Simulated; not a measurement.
# C2H6BF: molecular dynamics

Purpose: to follow the molecule's vibrations and see whether its bonds hold. The start is relaxed first. Runs: 150 steps of 0.5 fs at constant energy, with velocities drawn for 300 K; 150 steps of 0.25 fs under a Langevin thermostat at 1000 K. SMILES of the start: CB(C)F.

Method: RHF/def2-SVP.

## 1. The starting structure

Bond lengths: B1–F2 1.320 Å, B1–C3 1.600 Å, C3–H4 1.110 Å, C3–H5 1.110 Å, C3–H6 1.110 Å, B1–C7 1.600 Å, C7–H8 1.110 Å, C7–H9 1.110 Å, C7–H10 1.110 Å. Angles (14 of 15 angles, heavy atoms first): F2–B1–C3 120.0°, F2–B1–C7 120.0°, C3–B1–C7 120.0°, B1–C3–H4 109.5°, B1–C3–H5 109.5°, B1–C3–H6 109.5°, B1–C7–H8 109.5°, B1–C7–H9 109.5°, B1–C7–H10 109.5°, H4–C3–H5 109.4°, H4–C3–H6 109.4°, H5–C3–H6 109.4°, H8–C7–H9 109.4°, H8–C7–H10 109.4°.

As a file:

```xyz
10

B     0.0000    0.0000    0.0000
F     0.0000    0.0000    1.3200
C     1.3856    0.0000   -0.8000
H     1.7152   -1.0462   -0.9702
H     1.2491    0.5080   -1.7774
H     2.1552    0.5381   -0.2082
C    -1.3856    0.0000   -0.8000
H    -1.9458   -0.9305   -0.5708
H    -1.9898    0.8797   -0.4946
H    -1.1839    0.0508   -1.8903
```

## 2. Relaxing the start

Input file input.yaml:

```yaml
crystal:
  periodic: [false, false, false]
  atoms:
    - { symbol: B, position_ang: [0.0, 0.0, 0.0] }
    - { symbol: F, position_ang: [0.0, 0.0, 1.32] }
    - { symbol: C, position_ang: [1.3856, 0.0, -0.8] }
    - { symbol: H, position_ang: [1.7152, -1.0462, -0.9702] }
    - { symbol: H, position_ang: [1.2491, 0.508, -1.7774] }
    - { symbol: H, position_ang: [2.1552, 0.5381, -0.2082] }
    - { symbol: C, position_ang: [-1.3856, 0.0, -0.8] }
    - { symbol: H, position_ang: [-1.9458, -0.9305, -0.5708] }
    - { symbol: H, position_ang: [-1.9898, 0.8797, -0.4946] }
    - { symbol: H, position_ang: [-1.1839, 0.0508, -1.8903] }
basis:
  gaussian: { orbitals: def2-SVP }
hamiltonian:
  xc: hf
relax:
  f_tol: 0.02
  max_steps: 40
output:
  orbitals: {}
```

On the command line:

```sh
$ dft run input.yaml --threads 1 --pin off --max-ram 2048MiB --backend cpu --events-out ev --progress --plain --runs-dir out
```

Standard output, shortened:

```text
Warning: RAYON_NUM_THREADS=1 ignored (pool sized by the plan → 1); use --threads N
[...]
Functional definition: HF
[...]
962 factors; integrals over basis functions are off by at most 5.4e-4 eV
[...]
mean field -5531.39810051 eV, -203.2751308775 hartree, gradient 2.0e-5 eV, S^2 0.000000; 0 other end points of the search recorded, 0 dependent functions left out
[...]
reference -5531.39810051 eV, -203.2751308775 hartree; 16, 16 occupied and 70, 70 virtual orbitals, 962 factors
relax step   1: F+E_penalty+E_count = -5531.39810051 eV  Δ(F+E_penalty+E_count) = +0.000e0 eV  max|allowed force component| = 1.185e0 eV/Å  Δτ_max = 0.0000 Å  (25 SCF iters, accepted)
[...]
relax step   3: F+E_penalty+E_count = -5531.50691169 eV  Δ(F+E_penalty+E_count) = -1.132e-2 eV  max|allowed force component| = 2.737e-1 eV/Å  Δτ_max = 0.0288 Å  (22 SCF iters, accepted)
[...]
relax step   5: F+E_penalty+E_count = -5531.51140787 eV  Δ(F+E_penalty+E_count) = -1.873e-3 eV  max|allowed force component| = 7.762e-2 eV/Å  Δτ_max = 0.0913 Å  (23 SCF iters, accepted)
[...]
relax step   7: F+E_penalty+E_count = -5531.49096364 eV  Δ(F+E_penalty+E_count) = +2.183e-2 eV  max|allowed force component| = 7.533e-1 eV/Å  Δτ_max = 0.1951 Å  (27 SCF iters, rejected (line search))
[...]
relax step   9: F+E_penalty+E_count = -5531.51282768 eV  Δ(F+E_penalty+E_count) = +2.988e-4 eV  max|allowed force component| = 1.693e-1 eV/Å  Δτ_max = 0.0997 Å  (22 SCF iters, rejected (line search))
[...]
relax step  10: F+E_penalty+E_count = -5531.51372847 eV  Δ(F+E_penalty+E_count) = -6.020e-4 eV  max|allowed force component| = 3.779e-2 eV/Å  Δτ_max = 0.0486 Å  (21 SCF iters, accepted)
[...]
relax step  11: F+E_penalty+E_count = -5531.51200785 eV  Δ(F+E_penalty+E_count) = +1.721e-3 eV  max|allowed force component| = 2.518e-1 eV/Å  Δτ_max = 0.0498 Å  (21 SCF iters, rejected (line search))
[...]
962 factors; integrals over basis functions are off by at most 5.4e-4 eV
[...]
```

## 3. The log goes on: start relaxed

Output, continued, shortened:

```text
mean field -5531.51400801 eV, -203.2793903996 hartree, gradient 1.9e-5 eV, S^2 0.000000; 0 other end points of the search recorded, 0 dependent functions left out
[...]
reference -5531.51400801 eV, -203.2793903996 hartree; 16, 16 occupied and 70, 70 virtual orbitals, 962 factors
relax step  12: F+E_penalty+E_count = -5531.51400801 eV  Δ(F+E_penalty+E_count) = -2.795e-4 eV  max|allowed force component| = 2.676e-2 eV/Å  Δτ_max = 0.0241 Å  (22 SCF iters, accepted)
[...]
relax step  18: F+E_penalty+E_count = -5531.51475303 eV  Δ(F+E_penalty+E_count) = -7.443e-5 eV  max|allowed force component| = 2.210e-2 eV/Å  Δτ_max = 0.0312 Å  (22 SCF iters, accepted)
[...]
relax step  19: F+E_penalty+E_count = -5531.51480258 eV  Δ(F+E_penalty+E_count) = -4.955e-5 eV  max|allowed force component| = 1.630e-2 eV/Å  Δτ_max = 0.0072 Å  (23 SCF iters, accepted)
[...]
Atom 0 at     0.002398    -0.064631    -0.061969 Å, force     0.004630    -0.002732     0.010975 eV/Å
Atom 1 at    -0.002385    -0.215752     1.258928 Å, force     0.000662     0.000922    -0.016296 eV/Å
Atom 2 at     1.398567     0.091730    -0.779283 Å, force    -0.011185     0.003969     0.003527 eV/Å
Atom 3 at     1.703940    -0.897573    -1.141629 Å, force     0.002531    -0.005917     0.000529 eV/Å
Atom 4 at     1.346702     0.741722    -1.654967 Å, force     0.001977     0.001862    -0.005329 eV/Å
Atom 5 at     2.179964     0.449074    -0.107006 Å, force    -0.000752     0.000159     0.004662 eV/Å
Atom 6 at    -1.393762    -0.053904    -0.796029 Å, force    -0.015098     0.006990     0.006556 eV/Å
Atom 7 at    -2.135125    -0.670242    -0.283218 Å, force     0.012401     0.006897    -0.003513 eV/Å
Atom 8 at    -1.770714     0.976857    -0.784109 Å, force     0.005578    -0.012715     0.000084 eV/Å
Atom 9 at    -1.329585    -0.357381    -1.842218 Å, force    -0.000745     0.000565    -0.001194 eV/Å
Dipole moment:    -0.001351     0.034322    -0.297005 e Å
```

Wall time 32 s (1 thread of Arm Neoverse V1, shared host); peak memory 0.14 GiB.

The steps of the relaxation:

| step | energy from step 1 (eV) | largest force component (eV/Å) |
| --- | --- | --- |
| 1 | 0.0000 | 1.1845 |
| 2 | -0.0975 | 0.4201 |
| 3 | -0.1088 | 0.2737 |
| 4 | -0.1114 | 0.0994 |
| 5 | -0.1133 | 0.0776 |
| 6 | -0.1147 | 0.0197 |
| 7x | -0.0929 | 0.7533 |
| 8 | -0.1150 | 0.0174 |
| 9x | -0.1147 | 0.1693 |
| 10 | -0.1156 | 0.0378 |
| 11x | -0.1139 | 0.2518 |
| 12 | -0.1159 | 0.0268 |
| 13 | -0.1161 | 0.0286 |
| 14 | -0.1162 | 0.0498 |
| 15 | -0.1163 | 0.0400 |
| 16 | -0.1165 | 0.0184 |
| 17 | -0.1166 | 0.0275 |
| 18 | -0.1167 | 0.0221 |
| 19 | -0.1167 | 0.0163 |

Step 1 is the start. 3 steps were tried and not accepted (7, 9, 11; marked x where the table lists them).

After: Bond lengths: B1–F2 1.330 Å, B1–C3 1.577 Å, C3–H4 1.097 Å, C3–H5 1.092 Å, C3–H6 1.091 Å, B1–C7 1.577 Å, C7–H8 1.092 Å, C7–H9 1.098 Å, C7–H10 1.091 Å. Angles (14 of 15 angles, heavy atoms first): F2–B1–C3 117.8°, F2–B1–C7 117.4°, C3–B1–C7 124.8°, B1–C3–H4 107.9°, B1–C3–H5 112.4°, B1–C3–H6 112.7°, B1–C7–H8 112.2°, B1–C7–H9 107.8°, B1–C7–H10 113.1°, H4–C3–H5 106.6°, H4–C3–H6 107.4°, H5–C3–H6 109.5°, H8–C7–H9 107.0°, H8–C7–H10 109.5°.

## 4. Run 1

150 steps of 0.5 fs at constant energy, with velocities drawn for 300 K, from the relaxed start. H is given a mass of 10 u.

Input file input.yaml:

```yaml
crystal:
  periodic: [false, false, false]
  atoms:
    - { symbol: B, position_ang: [0.002398, -0.064631, -0.061969] }
    - { symbol: F, position_ang: [-0.002385, -0.215752, 1.258928] }
    - { symbol: C, position_ang: [1.398567, 0.09173, -0.779283] }
    - { symbol: H, position_ang: [1.70394, -0.897573, -1.141629] }
    - { symbol: H, position_ang: [1.346702, 0.741722, -1.654967] }
    - { symbol: H, position_ang: [2.179964, 0.449074, -0.107006] }
    - { symbol: C, position_ang: [-1.393762, -0.053904, -0.796029] }
    - { symbol: H, position_ang: [-2.135125, -0.670242, -0.283218] }
    - { symbol: H, position_ang: [-1.770714, 0.976857, -0.784109] }
    - { symbol: H, position_ang: [-1.329585, -0.357381, -1.842218] }
basis:
  gaussian: { orbitals: def2-SVP }
hamiltonian:
  xc: hf
md:
  timestep: 0.5
  n_steps: 150
  ensemble: nve
  temperature: 300.0
  initial_velocities: maxwell_boltzmann
  seed: 921439
  masses: [{ species: H, mass: 10.0 }]
```

On the command line:

```sh
$ dft run input.yaml --threads 1 --pin off --max-ram 2048MiB --backend cpu --events-out ev --progress --plain --runs-dir out
```

Standard output, shortened:

```text
Warning: RAYON_NUM_THREADS=1 ignored (pool sized by the plan → 1); use --threads N
[...]
[... 1 set-up line as earlier in the session ...]
[...]
961 factors; integrals over basis functions are off by at most 5.2e-4 eV
[...]
mean field -5531.51480687 eV, -203.2794197570 hartree, gradient 2.4e-5 eV, S^2 0.000000; 0 other end points of the search recorded, 0 dependent functions left out
[...]
reference -5531.51480687 eV, -203.2794197570 hartree; 16, 16 occupied and 70, 70 virtual orbitals, 961 factors
md step     0: t =     0.00 fs  T =   300.0 K  F+E_penalty+E_count = -5531.51480687 eV  E_kin = 0.310224 eV  conserved = -5531.20458287 eV  (24 SCF iters)
[...]
md step    18: t =     9.00 fs  T =   125.6 K  F+E_penalty+E_count = -5531.33410086 eV  E_kin = 0.129888 eV  conserved = -5531.20421283 eV  (23 SCF iters)
[...]
md step    36: t =    18.00 fs  T =    98.8 K  F+E_penalty+E_count = -5531.30636041 eV  E_kin = 0.102156 eV  conserved = -5531.20420407 eV  (25 SCF iters)
[...]
md step    54: t =    27.00 fs  T =   166.7 K  F+E_penalty+E_count = -5531.37670176 eV  E_kin = 0.172330 eV  conserved = -5531.20437198 eV  (24 SCF iters)
[...]
md step    72: t =    36.00 fs  T =   149.7 K  F+E_penalty+E_count = -5531.35915087 eV  E_kin = 0.154805 eV  conserved = -5531.20434598 eV  (23 SCF iters)
md step    73: t =    36.50 fs  T =   149.3 K  F+E_penalty+E_count = -5531.35878015 eV  E_kin = 0.154427 eV  conserved = -5531.20435307 eV  (23 SCF iters)
md step    74: t =    37.00 fs  T =   148.4 K  F+E_penalty+E_count = -5531.35784760 eV  E_kin = 0.153491 eV  conserved = -5531.20435675 eV  (23 SCF iters)
```

## 5. The log goes on: dynamics from the start

The log, continued, shortened:

```text
md step    75: t =    37.50 fs  T =   146.9 K  F+E_penalty+E_count = -5531.35630160 eV  E_kin = 0.151945 eV  conserved = -5531.20435644 eV  (23 SCF iters)
[...]
md step    94: t =    47.00 fs  T =   134.7 K  F+E_penalty+E_count = -5531.34361848 eV  E_kin = 0.139282 eV  conserved = -5531.20433686 eV  (23 SCF iters)
[...]
md step   113: t =    56.50 fs  T =   178.6 K  F+E_penalty+E_count = -5531.38907903 eV  E_kin = 0.184694 eV  conserved = -5531.20438498 eV  (24 SCF iters)
[...]
md step   132: t =    66.00 fs  T =   171.1 K  F+E_penalty+E_count = -5531.38131591 eV  E_kin = 0.176978 eV  conserved = -5531.20433802 eV  (24 SCF iters)
[...]
md step   149: t =    74.50 fs  T =    91.2 K  F+E_penalty+E_count = -5531.29845775 eV  E_kin = 0.094296 eV  conserved = -5531.20416220 eV  (24 SCF iters)
[...]
Atom 0 at    -0.003284    -0.046830    -0.118393 Å, force     0.433952    -0.373060     0.859306 eV/Å
Atom 1 at    -0.016198    -0.196113     1.222506 Å, force    -0.040524     0.101994    -0.571838 eV/Å
Atom 2 at     1.413680     0.106903    -0.777624 Å, force    -0.434501    -0.924652     0.617825 eV/Å
Atom 3 at     1.714304    -0.903318    -1.088229 Å, force     0.165110    -0.109148     0.407454 eV/Å
Atom 4 at     1.346362     0.602947    -1.718891 Å, force     0.303931     1.072777    -0.576432 eV/Å
Atom 5 at     2.127607     0.500731    -0.042001 Å, force     0.057103     0.059700    -0.637142 eV/Å
Atom 6 at    -1.404593    -0.041029    -0.803961 Å, force     1.640925    -1.326311    -0.621017 eV/Å
Atom 7 at    -2.029821    -0.736226    -0.307601 Å, force    -1.041713    -0.549176     0.644546 eV/Å
Atom 8 at    -1.719909     0.939445    -0.656725 Å, force    -1.212903     2.049383     0.308394 eV/Å
Atom 9 at    -1.416118    -0.251364    -1.861975 Å, force     0.128621    -0.001507    -0.431097 eV/Å
Dipole moment:    -0.007843     0.030750    -0.323793 e Å
```

Run time: 3.3 min. Hardware: 1 thread of Arm Neoverse V1, shared host; peak memory 0.14 GiB.

## 6. What the atoms did

The trajectory, every 8 steps (energies from step 0):

| time (fs) | T (K) | potential energy change (meV/atom) | total energy change (meV/atom) |
| --- | --- | --- | --- |
| 0.0 | 300 | 0.0 | 0.00 |
| 4.0 | 202 | 10.2 | 0.03 |
| 8.0 | 121 | 18.6 | 0.04 |
| 12.0 | 157 | 14.8 | 0.02 |
| 16.0 | 127 | 18.0 | 0.03 |
| 20.0 | 96 | 21.1 | 0.04 |
| 24.0 | 147 | 15.8 | 0.02 |
| 28.0 | 165 | 13.9 | 0.02 |
| 32.0 | 149 | 15.6 | 0.03 |
| 36.0 | 150 | 15.6 | 0.02 |
| 40.0 | 133 | 17.3 | 0.03 |
| 44.0 | 126 | 18.0 | 0.03 |
| 48.0 | 136 | 17.0 | 0.03 |
| 52.0 | 149 | 15.7 | 0.03 |
| 56.0 | 178 | 12.6 | 0.02 |
| 60.0 | 160 | 14.5 | 0.03 |
| 64.0 | 158 | 14.7 | 0.03 |
| 68.0 | 178 | 12.6 | 0.02 |
| 72.0 | 132 | 17.4 | 0.02 |
| 75.0 | 89 | 21.9 | 0.04 |

time (fs), T (K) and a bar:
```
      0.0        300 ##############################
      3.5        220 ###################
      6.5        132 ######
     10.0        136 #######
     13.0        159 ##########
     16.5        118 ####
     19.5         94 #
     23.0        134 ######
     26.0        164 ###########
     29.5        159 ##########
     32.5        148 ########
     36.0        150 #########
     39.0        139 #######
     42.5        124 #####
     45.5        131 ######
     49.0        136 #######
     52.0        149 #########
     55.5        177 #############
     58.5        171 ############
     62.0        153 #########
     65.0        164 ###########
     68.5        177 #############
     71.5        142 ########
     75.0         89
```

## 7. Snapshots as a file

Extended XYZ, with forces in eV/Å:

```xyz
10
time_fs=9.5 T=130 dE=0.1757
B    -0.010   -0.099   -0.044    0.556    0.584   -0.909
F    -0.003   -0.196    1.262    0.013   -0.221    0.755
C     1.413    0.096   -0.768    0.697   -0.589   -0.468
H     1.770   -0.887   -1.204   -0.362    0.724    0.858
H     1.353    0.698   -1.712    0.045    0.025    1.131
H     2.211    0.466   -0.042   -1.068   -0.367   -1.213
C    -1.412   -0.048   -0.767   -0.101   -0.732   -1.202
H    -2.185   -0.680   -0.323    0.124    0.127    0.274
H    -1.780    0.979   -0.768   -0.018    0.198    0.144
H    -1.355   -0.347   -1.838    0.114    0.252    0.630
10
time_fs=19.0 T=94 dE=0.2138
B     0.012   -0.096   -0.076   -0.246   -0.152    0.962
F    -0.002   -0.183    1.286    0.128    0.062   -1.419
C     1.455    0.071   -0.781   -1.703    0.375    0.247
H     1.815   -0.838   -1.205    0.360   -1.325    0.126
H     1.364    0.661   -1.689    0.075    0.766    0.144
H     2.169    0.458   -0.064    0.315    0.206   -0.124
C    -1.432   -0.073   -0.791    0.388    1.040    1.409
H    -2.223   -0.682   -0.342    0.330    0.015    0.256
H    -1.788    0.987   -0.743    0.252   -0.655   -0.005
H    -1.372   -0.323   -1.811    0.102   -0.332   -1.596
10
time_fs=28.0 T=165 dE=0.1394
B     0.016   -0.099   -0.057   -0.924   -0.208   -0.419
F     0.004   -0.171    1.264    0.195   -0.061    0.180
C     1.412    0.053   -0.784    0.312   -0.565    0.005
H     1.871   -0.866   -1.184   -0.495   -0.140    0.390
H     1.377    0.683   -1.651   -0.289    0.654   -0.511
H     2.142    0.462   -0.102    0.319    0.229    0.335
C    -1.429   -0.057   -0.766    0.427   -1.018   -1.335
H    -2.233   -0.680   -0.339    0.572    0.152    0.193
H    -1.782    0.962   -0.717   -0.169    0.653    0.058
H    -1.380   -0.315   -1.864    0.052    0.305    1.106
10
time_fs=37.5 T=147 dE=0.1585
B    -0.031   -0.118   -0.068    1.026   -0.099   -0.684
F     0.015   -0.161    1.246   -0.355   -0.112    0.559
C     1.385    0.017   -0.791    1.216    0.945   -0.428
H     1.893   -0.915   -1.136   -0.811    0.454    0.084
H     1.368    0.746   -1.641   -0.294   -0.904    0.308
H     2.132    0.481   -0.119   -0.449   -0.330    0.115
C    -1.409   -0.081   -0.800   -0.994    0.745    0.538
H    -2.199   -0.669   -0.321    0.242   -0.180   -0.038
H    -1.779    0.965   -0.688    0.306   -0.381   -0.159
H    -1.383   -0.290   -1.860    0.114   -0.138   -0.294
10
time_fs=47.0 T=135 dE=0.1712
B    -0.014   -0.140   -0.117    0.659    0.575    1.109
F     0.014   -0.156    1.245   -0.247   -0.241   -1.185
C     1.420    0.030   -0.817   -1.107   -0.037    0.776
H     1.854   -0.933   -1.083   -0.046    0.038   -0.579
H     1.337    0.749   -1.620    0.101   -0.307   -0.845
H     2.099    0.480   -0.119    0.447    0.166    0.680
C    -1.432   -0.069   -0.811    1.156    0.058    0.235
H    -2.150   -0.675   -0.301   -0.594   -0.623    0.176
H    -1.760    0.954   -0.669   -0.140    0.505   -0.080
H    -1.379   -0.274   -1.871   -0.230   -0.134   -0.288
10
time_fs=56.0 T=178 dE=0.1261
B     0.040   -0.124   -0.105   -1.588    0.491   -0.440
F     0.003   -0.161    1.208    0.172   -0.275    0.805
C     1.409    0.050   -0.801    0.454   -0.117    0.232
H     1.807   -0.941   -1.072   -0.028    0.352   -0.311
H     1.314    0.721   -1.655    0.231   -0.301   -0.270
H     2.093    0.486   -0.075    0.275    0.045   -0.054
C    -1.401   -0.056   -0.800    0.151   -0.863   -0.457
H    -2.134   -0.718   -0.278    0.510    0.477   -0.502
H    -1.747    0.974   -0.659   -0.070    0.037   -0.048
H    -1.390   -0.268   -1.902   -0.108    0.153    1.044
10
time_fs=65.5 T=168 dE=0.1369
B     0.008   -0.074   -0.114    0.534   -0.343    0.054
F    -0.005   -0.177    1.199   -0.137   -0.049    0.830
C     1.412    0.068   -0.772   -0.082    0.536   -0.742
H     1.756   -0.925   -1.086    0.119    0.033    0.137
H     1.310    0.665   -1.708    0.504   -0.220    0.750
H     2.109    0.496   -0.033   -0.003   -0.099   -0.643
C    -1.366   -0.080   -0.808   -1.572    1.321    0.445
H    -2.084   -0.733   -0.288    0.186    0.225   -0.191
H    -1.737    0.990   -0.654    0.275   -1.215   -0.157
H    -1.409   -0.254   -1.869    0.177   -0.188   -0.482
10
time_fs=75.0 T=89 dE=0.2191
B    -0.003   -0.047   -0.118    0.434   -0.373    0.859
F    -0.016   -0.196    1.222   -0.041    0.102   -0.572
C     1.414    0.107   -0.778   -0.434   -0.925    0.618
H     1.714   -0.903   -1.088    0.165   -0.109    0.407
H     1.346    0.603   -1.719    0.304    1.073   -0.576
H     2.128    0.501   -0.042    0.057    0.060   -0.637
C    -1.405   -0.041   -0.804    1.641   -1.326   -0.621
H    -2.030   -0.736   -0.308   -1.042   -0.549    0.644
H    -1.720    0.939   -0.657   -1.213    2.049    0.308
H    -1.416   -0.251   -1.862    0.129   -0.002   -0.431
```

On run 1: The temperature starts at 300 K and averages 148 K in the second half, where it ranges from 89 to 179 K; a mean near half the start is what vibrations about a minimum give, since they share energy equally between motion and strain. The total energy strays from its start by at most 0.05 meV/atom, 0.3 % of the mean kinetic energy, so a step of 0.5 fs is short enough over this time. The bonding pattern survives the run.

## 8. Run 2

150 steps of 0.25 fs under a Langevin thermostat at 1000 K, starting from the last frame of an earlier run, with new velocities.

Input file input.yaml:

```yaml
crystal:
  periodic: [false, false, false]
  atoms:
    - { symbol: B, position_ang: [-0.003284, -0.04683, -0.118393] }
    - { symbol: F, position_ang: [-0.016198, -0.196113, 1.222506] }
    - { symbol: C, position_ang: [1.41368, 0.106903, -0.777624] }
    - { symbol: H, position_ang: [1.714304, -0.903318, -1.088229] }
    - { symbol: H, position_ang: [1.346362, 0.602947, -1.718891] }
    - { symbol: H, position_ang: [2.127607, 0.500731, -0.042001] }
    - { symbol: C, position_ang: [-1.404593, -0.041029, -0.803961] }
    - { symbol: H, position_ang: [-2.029821, -0.736226, -0.307601] }
    - { symbol: H, position_ang: [-1.719909, 0.939445, -0.656725] }
    - { symbol: H, position_ang: [-1.416118, -0.251364, -1.861975] }
basis:
  gaussian: { orbitals: def2-SVP }
hamiltonian:
  xc: hf
md:
  timestep: 0.25
  n_steps: 150
  ensemble: nvt_langevin
  temperature: 1000.0
  initial_velocities: maxwell_boltzmann
  seed: 56848
  friction: 0.02
```

On the command line:

```sh
$ dft run input.yaml --threads 1 --pin off --max-ram 2048MiB --backend cpu --events-out ev --progress --plain --runs-dir out
```

Standard output, shortened:

```text
Warning: RAYON_NUM_THREADS=1 ignored (pool sized by the plan → 1); use --threads N
[...]
[... 1 set-up line as earlier in the session ...]
[...]
960 factors; integrals over basis functions are off by at most 5.3e-4 eV
[...]
mean field -5531.29573181 eV, -203.2713688971 hartree, gradient 3.2e-5 eV, S^2 0.000000; 0 other end points of the search recorded, 0 dependent functions left out
[...]
reference -5531.29573181 eV, -203.2713688971 hartree; 16, 16 occupied and 70, 70 virtual orbitals, 960 factors
md step     0: t =     0.00 fs  T =   900.0 K  F+E_penalty+E_count = -5531.29573181 eV  E_kin = 1.163340 eV  (24 SCF iters)
[...]
md step    18: t =     4.50 fs  T =   739.1 K  F+E_penalty+E_count = -5530.82300688 eV  E_kin = 0.955421 eV  (24 SCF iters)
[...]
md step    36: t =     9.00 fs  T =   842.3 K  F+E_penalty+E_count = -5530.76757784 eV  E_kin = 1.088793 eV  (23 SCF iters)
[...]
md step    54: t =    13.50 fs  T =   989.9 K  F+E_penalty+E_count = -5530.87598620 eV  E_kin = 1.279494 eV  (24 SCF iters)
[...]
md step    72: t =    18.00 fs  T =   900.5 K  F+E_penalty+E_count = -5530.66436543 eV  E_kin = 1.164009 eV  (24 SCF iters)
md step    73: t =    18.25 fs  T =   899.0 K  F+E_penalty+E_count = -5530.67226527 eV  E_kin = 1.162079 eV  (23 SCF iters)
md step    74: t =    18.50 fs  T =   903.7 K  F+E_penalty+E_count = -5530.68147815 eV  E_kin = 1.168134 eV  (23 SCF iters)
```

(Continued in part 2 of 2.)
